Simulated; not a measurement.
# AgRh, space group P-6m2: a series of slab calculations

Computed with the program's Python interface.

`agrh.cif`
```cif
data_AgRh
_cell_length_a 2.777588
_cell_length_b 2.777588
_cell_length_c 4.808602
_cell_angle_alpha 90.00000
_cell_angle_beta 90.00000
_cell_angle_gamma 120.00000
_symmetry_space_group_name_H-M 'P 1'
_symmetry_Int_Tables_number 1
loop_
_symmetry_equiv_pos_as_xyz
'x, y, z'
loop_
_atom_site_label
_atom_site_type_symbol
_atom_site_fract_x
_atom_site_fract_y
_atom_site_fract_z
Ag1 Ag    0.000000    0.000000    0.500000
Rh2 Rh    0.666667    0.333333    0.000000
```

Run as a notebook:

In [1]:
```python
import warnings

import dft
from ase.build import surface
from ase.io import read
import numpy as np
from tabulate import tabulate
```

In [2]:
```python
warnings.simplefilter("ignore", dft.DeckWarning)
```

In [3]:
```python
atoms = read("agrh.cif")
# the plane is named in the basis of this cell
rows = []
for value in [-0.1, -0.05, 0.0, 0.05, 0.1]:
    slab = surface(atoms, (0, 0, 1), 2, vacuum=6.0)
    slab.pbc = True
    base = (
        dft.Crystal.from_ase(slab).calculation()
        .functional("r2SCAN")
        .basis(23 * dft.Ha)
        .occupations("Fermi-Dirac", width=0.05)
        .kpoints(7, 7, 1)
        .electric_field(axis=3, dipole_correction=True, amplitude=value)
    )
    r = base.run().report
    face = r["work_function"]
    rows.append((value, len(slab), r["free_energy_ev"], face["dipole_moment_e_ang"], face.get("phi_plus_ev"), face.get("phi_minus_ev")))
```
```text
RunWarning: efield: at this solve's end the planar-averaged density reaches 6.99e-5 e/Å³ inside the ramp window [0.8980, 0.1020] (bound 1e-5 e/Å³); the window's nearer edge stands 4.04 Å from this [...]
```

In [4]:
```python
print(tabulate(rows, headers=["field (V/A)", "atoms", "F (eV)", "dipole (e A)", "phi upper (eV)", "phi lower (eV)"], floatfmt=".4f", missingval="-"))
print(f"induced dipole per field: {np.polyfit([row[0] for row in rows], [row[3] for row in rows], 1)[0]:.3f} e A^2/V")
```
```text
  field (V/A)    atoms       F (eV)    dipole (e A)    phi upper (eV)    phi lower (eV)
-------------  -------  -----------  --------------  ----------------  ----------------
      -0.1000        4  -28036.0850         -0.0081            -                 -
      -0.0500        4  -28036.0851          0.0112            -                 -
       0.0000        4  -28036.0861          0.0306            4.6928            5.5225
       0.0500        4  -28036.0881          0.0501            -                 -
       0.1000        4  -28036.0911          0.0693            -                 -
induced dipole per field: 0.387 e A^2/V
```

Reading the output:
- Absolute energies stand on the zero of these potentials, so only differences at equal settings mean something. A total without «per atom» is that of the cell as typed.
- The density doesn't vanish in the vacuum (a short gap or a low cutoff), which blurs the vacuum level.
- The mesh is modest for a metal, so energies can be off by several to tens of meV an atom and pressures by half a GPa or more; differences at equal mesh fare better.
- The structure comes from a database of computed cells and needn't be a stable or known phase.
- Warnings are shown shortened and without file and line.
- The slabs are thin, unrelaxed cuts of the structure as given, on a modest mesh, so the surface energy isn't converged; Miller indices refer to the cell as typed, and unlike faces give only a mean.
- The script silences the warnings on its input, which a real study should read.
- Timing: 67 s on 1 thread of Arm Neoverse V2 (shared host), peak memory 0.78 GiB.

(Lines on the test bed's own set-up are left out of the output.)
